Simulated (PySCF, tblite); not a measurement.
# C₃H₆O₃S: bond homolysis, EPR parameters

Aim: compute the bond homolysis, EPR parameters of C₃H₆O₃S (`O=S1(=O)CCCO1`).

Computed with tblite 0.8.0 and PySCF 2.14.0 and routines of our own; the level stands in each step. Atoms count from 0.

## (1) The system as given

13 atoms, charge 0, multiplicity 1; geometry from: start built from the parent or by distance geometry.

## (2) Relaxing the molecule with GFN2-xTB

The job: settings as JSON, then the geometry in Å.

```
{"job": {"kind": "relax", "xc": "GFN2-xTB", "basis": "xTB"}, "charge": 0, "multiplicity": 1}
O      2.233900    -0.514100    -1.069700
S      1.446200    -0.479200     0.142200
O      2.071700    -0.686800     1.470900
C      0.438200     0.995100     0.176400
C     -0.859800     0.546300    -0.443900
C     -1.092300    -0.866200     0.037400
O      0.188900    -1.501400    -0.002100
H      0.296800     1.267100     1.248700
H      0.950500     1.783100    -0.338700
H     -1.699700     1.215400    -0.218500
H     -0.730400     0.528500    -1.550700
H     -1.453100    -0.877500     1.079000
H     -1.799600    -1.409400    -0.566500
```

Started as:

```
$ OMP_NUM_THREADS=1 python redox_run.py task.json out
```

One launch serves the whole session: the jobs run in the order shown.

Log:

```text
step      E/eV     max force
  0    -678.33003    2.851
  1    -678.47411    1.571
  2    -678.50482    0.904
  3    -678.52858    0.344
  4    -678.53414    0.156
  5    -678.53664    0.138
  6    -678.53918    0.138
  7    -678.54094    0.112
  8    -678.54246    0.090
  9    -678.54312    0.052
 10    -678.54339    0.046
 11    -678.54353    0.034
 12    -678.54362    0.024
 13    -678.54369    0.023
 14    -678.54374    0.019
 15    -678.54379    0.020
 16    -678.54382    0.016
 17    -678.54385    0.013
 18    -678.54387    0.014
 19    -678.54390    0.016
 20    -678.54394    0.017
 21    -678.54398    0.018
 22    -678.54402    0.017
 23    -678.54407    0.024
 24    -678.54414    0.024
 25    -678.54419    0.023
 26    -678.54424    0.020
 27    -678.54428    0.020
 28    -678.54433    0.021
 29    -678.54440    0.032
 30    -678.54448    0.034
 31    -678.54455    0.020
 32    -678.54461    0.021
 33    -678.54466    0.022
 34    -678.54471    0.028
 35    -678.54478    0.028
 36    -678.54484    0.025
 37    -678.54491    0.028
 38    -678.54497    0.027
 39    -678.54504    0.025
 40    -678.54511    0.021
 41    -678.54521    0.035
 42    -678.54537    0.052
 43    -678.54564    0.060
 44    -678.54600    0.063
 45    -678.54639    0.075
 46    -678.54676    0.075
 47    -678.54697    0.086
 48    -678.54760    0.078
 49    -678.54829    0.075
 50    -678.54908    0.079
 51    -678.54999    0.170
 52    -678.55110    0.125
 53    -678.55227    0.111
 54    -678.55393    0.077
 55    -678.55496    0.120
 56    -678.55577    0.100
 57    -678.55681    0.107
 58    -678.55833    0.105
 59    -678.55944    0.082
 60    -678.56011    0.085
 61    -678.56067    0.100
 62    -678.56117    0.061
 63    -678.56151    0.052
 64    -678.56169    0.029
 65    -678.56177    0.017
 66    -678.56180    0.011
 67    -678.56183    0.007
```

Hardware: 1 thread of Arm Neoverse N1, shared host.

The steps of the relaxation: (not every step is listed)

| step | energy from step 0 (eV) | largest force (eV/Å) |
| --- | --- | --- |
| 0 | 0.0000 | 2.8511 |
| 1 | -0.1441 | 1.5715 |
| 2 | -0.1748 | 0.9038 |
| 3 | -0.1986 | 0.3445 |
| 4 | -0.2041 | 0.1559 |
| 5 | -0.2066 | 0.1383 |
| 6 | -0.2092 | 0.1377 |
| 7 | -0.2109 | 0.1122 |
| 8 | -0.2124 | 0.0896 |
| 13 | -0.2137 | 0.0231 |
| 18 | -0.2138 | 0.0144 |
| 23 | -0.2140 | 0.0237 |
| 28 | -0.2143 | 0.0206 |
| 33 | -0.2146 | 0.0224 |
| 38 | -0.2149 | 0.0271 |
| 43 | -0.2156 | 0.0596 |
| 48 | -0.2176 | 0.0777 |
| 53 | -0.2222 | 0.1106 |
| 58 | -0.2283 | 0.1048 |
| 62 | -0.2311 | 0.0615 |
| 63 | -0.2315 | 0.0525 |
| 64 | -0.2317 | 0.0286 |
| 65 | -0.2317 | 0.0171 |
| 66 | -0.2318 | 0.0112 |
| 67 | -0.2318 | 0.0071 |

Distances of close pairs at the start and the end, largest changes first:

| bond | before (Å) | after (Å) | change (Å) |
| --- | --- | --- | --- |
| S1–O2 | 1.483 | 1.429 | -0.055 |
| S1–C3 | 1.786 | 1.831 | +0.045 |
| C3–H7 | 1.115 | 1.085 | -0.031 |
| C4–C5 | 1.510 | 1.535 | +0.025 |
| C4–H10 | 1.114 | 1.091 | -0.024 |
| C5–O6 | 1.431 | 1.407 | -0.023 |
| O0–S1 | 1.446 | 1.423 | -0.022 |
| C5–H12 | 1.077 | 1.091 | +0.014 |

The end geometry stands in the next job.

## (3) Harmonic vibrations with GFN2-xTB

The job: settings as JSON, then the geometry in Å.

```
{"job": {"kind": "ir", "xc": "GFN2-xTB", "basis": "xTB"}, "charge": 0, "multiplicity": 1}
O      2.506411    -0.562266    -0.691025
S      1.393181    -0.509559     0.194290
O      1.611553    -0.802640     1.575243
C      0.445090     1.052083     0.070564
C     -0.924638     0.593298    -0.388911
C     -1.000010    -0.890504    -0.001695
O      0.222998    -1.472317    -0.383797
H      0.444897     1.478479     1.067972
H      0.958307     1.699658    -0.629626
H     -1.734301     1.158257     0.071230
H     -1.008012     0.677014    -1.473438
H     -1.129196    -1.000822     1.081889
H     -1.795055    -1.419709    -0.528153
```

Log:

```text
mode    cm-1     km/mol
  1      63.0      1.66
  2     208.9      1.78
  3     268.4      1.01
  4     370.4     20.94
  5     394.6     33.07
  6     436.4     75.54
  7     534.1     89.75
  8     547.7     30.94
  9     668.1    105.65
 10     713.2    283.95
 11     811.6     23.83
 12     896.8     26.83
 13     953.1      4.68
 14     969.1      0.58
 15    1046.5     59.84
 16    1090.6     41.76
 17    1122.1    149.08
 18    1141.6     29.83
 19    1154.4    180.14
 20    1200.0     34.96
 21    1210.3     21.30
 22    1291.8     86.39
 23    1296.2    431.04
 24    1312.3      3.42
 25    1424.4      7.64
 26    1453.8      1.93
 27    1469.2      2.87
 28    2911.8     25.78
 29    2986.9      9.66
 30    2997.7     16.06
 31    3009.9     15.35
 32    3043.7      4.47
 33    3062.4      4.66
ZPE 251.581  H(298)-E 271.451  G(298)-E 171.057 kJ/mol  S 336.72 J/(mol K)
```

The strongest bands and the atoms that carry them (share of the mass-weighted mode):

```
cm⁻¹  km/mol                                  atoms
 436    75.5              O2 33 %, O6 31 %, S1 18 %
 534    89.8     S1 27 %, O0 14 %, O2 14 %, C4 13 %
 668   105.7              O6 40 %, C3 25 %, S1 16 %
 713   283.9              S1 38 %, C3 19 %, O6 16 %
1122   149.1     O2 19 %, C3 15 %, O0 15 %, H7 12 %
1154   180.1     O2 19 %, O0 15 %, S1 13 %, H9 12 %
1292    86.4  H11 19 %, H12 16 %, H10 14 %, C4 12 %
1296   431.0              S1 37 %, O0 26 %, O2 19 %
```

## (4) Relaxing the molecule at PBE0-D3(BJ)/def2-SVP

The job, as its differences from that of step 3:

```diff
@@ -1,2 +1,2 @@
-{"job": {"kind": "ir", "xc": "GFN2-xTB", "basis": "xTB"}, "charge": 0, "multiplicity": 1}
+{"job": {"xc": "PBE0", "basis": "def2-SVP", "d3": "d3bj", "grid": 1, "kind": "geom"}, "charge": 0, "multiplicity": 1}
 O      2.506411    -0.562266    -0.691025
```

Log:

```text
step   0  E = -740.83015723  max force = 0.031509
step   1  E = -740.83369138  max force = 0.004900
step   2  E = -740.83388137  max force = 0.001014
step   3  E = -740.83389401  max force = 0.000543
step   4  E = -740.83389472  max force = 0.002272
step   5  E = -740.83391051  max force = 0.000660
step   6  E = -740.83391313  max force = 0.000072
optimisation converged
```

Wall time 78 s (1 thread of Arm Neoverse N1, shared host).

Step by step:

```
step  energy from step 0 (eV)  largest force component (eV/Å)
   0                   0.0000                          1.6203
   1                  -0.0962                          0.2520
   2                  -0.1013                          0.0521
   3                  -0.1017                          0.0279
   4                  -0.1017                          0.1168
   5                  -0.1021                          0.0339
   6                  -0.1022                          0.0037
```

Distances of close pairs at the start and the end, largest changes first:

```
 bond  before (Å)  after (Å)  change (Å)
S1–O2       1.429      1.449      +0.021
S1–O6       1.622      1.642      +0.020
O0–S1       1.423      1.443      +0.020
C3–H8       1.083      1.097      +0.014
S1–C3       1.831      1.818      -0.013
C3–H7       1.085      1.098      +0.013
C5–O6       1.407      1.419      +0.012
C4–H9       1.089      1.099      +0.010
```

The next job starts from the end point, and lists it.

```
                         at the end point                value
  point group (found at 0.08 Å tolerance)                   C1
rotational constants (GHz, main isotopes)  3.973, 2.138, 2.017
                        dipole moment (D)                 5.53
```

## (5) Single point (C3H6O3S): M06-2X/def2-TZVP

Geometry: PBE0-D3(BJ)/def2-SVP.

The job: settings as JSON, then the geometry in Å.

```
{"job": {"kind": "sp", "xc": "M06-2X", "basis": "def2-TZVP", "grid": 3}, "charge": 0, "multiplicity": 1}
O      2.530094    -0.368152    -0.762423
S      1.466542    -0.353904     0.213348
O      1.724077    -0.564388     1.624031
C      0.358797     1.076715     0.037177
C     -0.974055     0.483206    -0.403404
C     -0.945340    -0.978561     0.043441
O      0.351855    -1.453511    -0.282238
H      0.332283     1.546367     1.029015
H      0.820072     1.756323    -0.689868
H     -1.829701     1.026883     0.021281
H     -1.053939     0.519415    -1.499653
H     -1.126899    -1.081862     1.128063
H     -1.663733    -1.605542    -0.499852
```

Log:

```text
coarse grid: 52232 points
cycle   1  E = -741.5366732662  dE =  1.956e+00  |g| = 1.110e+00  |ddm| = 3.091e+00
cycle   2  E = -741.2887635944  dE =  2.479e-01  |g| = 1.676e+00  |ddm| = 1.684e+00
cycle   3  E = -741.7635648618  dE = -4.748e-01  |g| = 1.096e-01  |ddm| = 9.975e-01
cycle   4  E = -741.7649637813  dE = -1.399e-03  |g| = 7.650e-02  |ddm| = 1.200e-01
cycle   5  E = -741.7659532744  dE = -9.895e-04  |g| = 1.287e-02  |ddm| = 4.428e-02
cycle   6  E = -741.7659834377  dE = -3.016e-05  |g| = 4.428e-03  |ddm| = 1.208e-02
cycle   7  E = -741.7659878619  dE = -4.424e-06  |g| = 7.731e-04  |ddm| = 3.945e-03
final grid: 162328 points
cycle   8  E = -741.7665394231  dE = -9.648e-06  |g| = 1.300e-03  |ddm| = 1.447e-02
cycle   9  E = -741.7665395729  dE = -1.498e-07  |g| = 1.036e-03  |ddm| = 1.694e-03
cycle  10  E = -741.7665397434  dE = -1.705e-07  |g| = 3.073e-04  |ddm| = 8.152e-04
cycle  11  E = -741.7665397576  dE = -1.417e-08  |g| = 1.410e-04  |ddm| = 2.635e-04
cycle  12  E = -741.7665397613  dE = -3.750e-09  |g| = 3.377e-05  |ddm| = 1.144e-04
converged SCF energy = -741.7665397613
```

It took 59 s on 1 thread of Arm Neoverse N1, shared host; peak memory 0.77 GiB.

## (6) Geometry optimisation with GFN2-xTB

This step treats C₃H₅O₃S radical, labelled `O=S1(=O)[CH]CCO1` (the label fixes atoms and charge, not where charge and spin sit).

The job: settings as JSON, then the geometry in Å.

```
{"job": {"kind": "relax", "xc": "GFN2-xTB", "basis": "xTB"}, "charge": 0, "multiplicity": 2}
O      2.546300    -0.374300    -0.767700
S      1.455800    -0.345200     0.190300
O      1.741500    -0.572000     1.627200
C      0.356300     1.091300     0.016600
C     -0.977300     0.479400    -0.392100
C     -0.956300    -0.980300     0.034700
O      0.352300    -1.447700    -0.293200
H      0.831500     1.765300    -0.684800
H     -1.820700     1.020000     0.020100
H     -1.063300     0.516700    -1.494300
H     -1.133800    -1.085800     1.121200
H     -1.672200    -1.612300    -0.500000
```

Log:

```text
step      E/eV     max force
  0    -661.91900    2.711
  1    -662.08338    1.513
  2    -662.14441    1.006
  3    -662.18940    0.464
  4    -662.20422    0.351
  5    -662.22039    0.285
  6    -662.23020    0.283
  7    -662.24004    0.251
  8    -662.24808    0.240
  9    -662.25541    0.224
 10    -662.26169    0.200
 11    -662.26725    0.182
 12    -662.27216    0.189
 13    -662.27661    0.169
 14    -662.28065    0.165
 15    -662.28408    0.163
 16    -662.28680    0.147
 17    -662.28917    0.149
 18    -662.29157    0.125
 19    -662.29324    0.274
 20    -662.29555    0.146
 21    -662.29694    0.104
 22    -662.29835    0.088
 23    -662.29899    0.078
 24    -662.30010    0.080
 25    -662.30056    0.057
 26    -662.30089    0.062
 27    -662.30122    0.050
 28    -662.30160    0.053
 29    -662.30183    0.043
 30    -662.30197    0.030
 31    -662.30208    0.026
 32    -662.30219    0.032
 33    -662.30231    0.037
 34    -662.30239    0.027
 35    -662.30244    0.020
 36    -662.30247    0.018
 37    -662.30250    0.017
 38    -662.30253    0.016
 39    -662.30256    0.019
 40    -662.30260    0.022
 41    -662.30265    0.020
 42    -662.30271    0.023
 43    -662.30276    0.019
 44    -662.30281    0.023
 45    -662.30285    0.025
 46    -662.30291    0.023
 47    -662.30296    0.020
 48    -662.30299    0.014
 49    -662.30301    0.013
 50    -662.30302    0.014
 51    -662.30304    0.010
 52    -662.30305    0.009
```

Along the way: (not every step is listed)

```
step  energy from step 0 (eV)  largest force (eV/Å)
   0                   0.0000                2.7108
   1                  -0.1644                1.5125
   2                  -0.2254                1.0065
   3                  -0.2704                0.4643
   4                  -0.2852                0.3507
   5                  -0.3014                0.2849
   6                  -0.3112                0.2830
   7                  -0.3210                0.2507
   8                  -0.3291                0.2399
  11                  -0.3483                0.1820
  14                  -0.3617                0.1653
  17                  -0.3702                0.1493
  20                  -0.3766                0.1465
  23                  -0.3800                0.0776
  26                  -0.3819                0.0618
  29                  -0.3828                0.0431
  32                  -0.3832                0.0317
  35                  -0.3834                0.0200
  38                  -0.3835                0.0158
  41                  -0.3836                0.0201
  44                  -0.3838                0.0230
  47                  -0.3840                0.0200
  48                  -0.3840                0.0136
  49                  -0.3840                0.0130
  50                  -0.3840                0.0136
  51                  -0.3840                0.0103
  52                  -0.3841                0.0086
```

Close pairs (by a distance rule), those that changed most:

| bond | before (Å) | after (Å) | change (Å) |
| --- | --- | --- | --- |
| C3–C4 | 1.523 | 1.462 | -0.061 |
| S1–C3 | 1.817 | 1.757 | -0.060 |
| S1–O2 | 1.482 | 1.434 | -0.049 |
| O0–S1 | 1.452 | 1.422 | -0.030 |
| C4–C5 | 1.521 | 1.544 | +0.023 |
| C5–O6 | 1.428 | 1.406 | -0.022 |
| C3–H7 | 1.083 | 1.067 | -0.015 |
| C4–H8 | 1.083 | 1.095 | +0.012 |

The end geometry stands in the next job.

## (7) Vibrational analysis with GFN2-xTB

The job: settings as JSON, then the geometry in Å.

```
{"job": {"kind": "ir", "xc": "GFN2-xTB", "basis": "xTB"}, "charge": 0, "multiplicity": 2}
O      2.629410    -0.550809    -0.644012
S      1.445928    -0.395129     0.129090
O      1.562076    -0.388141     1.558154
C      0.421421     0.952915    -0.340928
C     -0.953824     0.470021    -0.460933
C     -0.903782    -0.996875     0.017855
O      0.358371    -1.519702    -0.313642
H      0.744921     1.969823    -0.318600
H     -1.675564     1.058418     0.114794
H     -1.283292     0.506398    -1.509769
H     -1.028309    -1.028487     1.107232
H     -1.657189    -1.623180    -0.461393
```

Log:

```text
mode    cm-1     km/mol
  1      93.9      3.02
  2     162.3     10.43
  3     184.6      8.97
  4     333.0     11.67
  5     387.8     29.72
  6     408.0     53.24
  7     444.3     89.16
  8     546.2    126.30
  9     579.8      9.69
 10     684.7    217.27
 11     753.4    109.80
 12     835.6     13.91
 13     938.5      4.81
 14     983.8      9.30
 15    1000.5     13.25
 16    1077.3    110.64
 17    1122.0    173.92
 18    1124.8    107.80
 19    1180.0      6.61
 20    1208.6     15.43
 21    1262.0     13.33
 22    1281.1    485.31
 23    1305.5      2.08
 24    1414.9     22.93
 25    1451.9      2.42
 26    2850.1      1.63
 27    2911.8     20.68
 28    2928.2      7.59
 29    2985.0     10.84
 30    3194.1      0.48
ZPE 213.137  H(298)-E 233.946  G(298)-E 129.949 kJ/mol  S 348.81 J/(mol K)
```

Which atoms move in the most intense modes:

```
cm⁻¹  km/mol                               atoms
 444    89.2  O6 27 %, O2 24 %, S1 22 %, O0 12 %
 546   126.3  S1 34 %, O0 17 %, O2 15 %, O6 12 %
 685   217.3                    O6 57 %, S1 22 %
 753   109.8           C3 45 %, S1 24 %, H7 12 %
1077   110.6                    C5 37 %, O6 25 %
1122   173.9  O2 26 %, O0 15 %, S1 14 %, H8 13 %
1125   107.8           H9 28 %, O2 19 %, C5 13 %
1281   485.3           S1 43 %, O0 39 %, O2 16 %
```

## (8) Geometry optimisation at PBE0-D3(BJ)/def2-SVP

This step treats C₃H₅O₃S radical, labelled `O=S1(=O)[CH]CCO1` (the label fixes atoms and charge, not where charge and spin sit).

The job, as its differences from that of step 7:

```diff
@@ -1,2 +1,2 @@
-{"job": {"kind": "ir", "xc": "GFN2-xTB", "basis": "xTB"}, "charge": 0, "multiplicity": 2}
+{"job": {"xc": "PBE0", "basis": "def2-SVP", "d3": "d3bj", "grid": 1, "kind": "geom"}, "charge": 0, "multiplicity": 2}
 O      2.629410    -0.550809    -0.644012
```

Log:

```text
step   0  E = -740.16460552  max force = 0.027336
step   1  E = -740.16807939  max force = 0.005210
step   2  E = -740.16832605  max force = 0.001625
step   3  E = -740.16839035  max force = 0.001097
step   4  E = -740.16843748  max force = 0.002194
step   5  E = -740.16828489  max force = 0.002006
step   6  E = -740.16839631  max force = 0.001602
step   7  E = -740.16841123  max force = 0.000463
step   8  E = -740.16843060  max force = 0.000607
step   9  E = -740.16844278  max force = 0.000445
optimisation converged
```

It took 2.9 min on 1 thread of Arm Neoverse N1, shared host.

The steps of the relaxation: (the energy doesn't fall at every step)

```
step  energy from step 0 (eV)  largest force component (eV/Å)
   0                   0.0000                          1.4057
   1                  -0.0945                          0.2679
   2                  -0.1012                          0.0836
   3                  -0.1030                          0.0564
   4                  -0.1043                          0.1128
   5                  -0.1001                          0.1032
   6                  -0.1032                          0.0824
   7                  -0.1036                          0.0238
   8                  -0.1041                          0.0312
   9                  -0.1044                          0.0229
```

Close pairs (by a distance rule), those that changed most:

| bond | before (Å) | after (Å) | change (Å) |
| --- | --- | --- | --- |
| C3–H7 | 1.067 | 1.090 | +0.023 |
| O0–S1 | 1.422 | 1.444 | +0.021 |
| S1–O2 | 1.434 | 1.451 | +0.017 |
| S1–O6 | 1.626 | 1.642 | +0.016 |
| C3–C4 | 1.462 | 1.479 | +0.016 |
| C5–O6 | 1.406 | 1.420 | +0.015 |
| S1–C3 | 1.757 | 1.745 | -0.012 |
| C4–H9 | 1.100 | 1.108 | +0.008 |

The next job starts from the end point, and lists it.

```
                         at the end point                value
  point group (found at 0.08 Å tolerance)                   C1
rotational constants (GHz, main isotopes)  4.202, 2.147, 2.043
                        dipole moment (D)                 5.53
                                     ⟨S²⟩                0.755
```

[end of part 1 of 4]
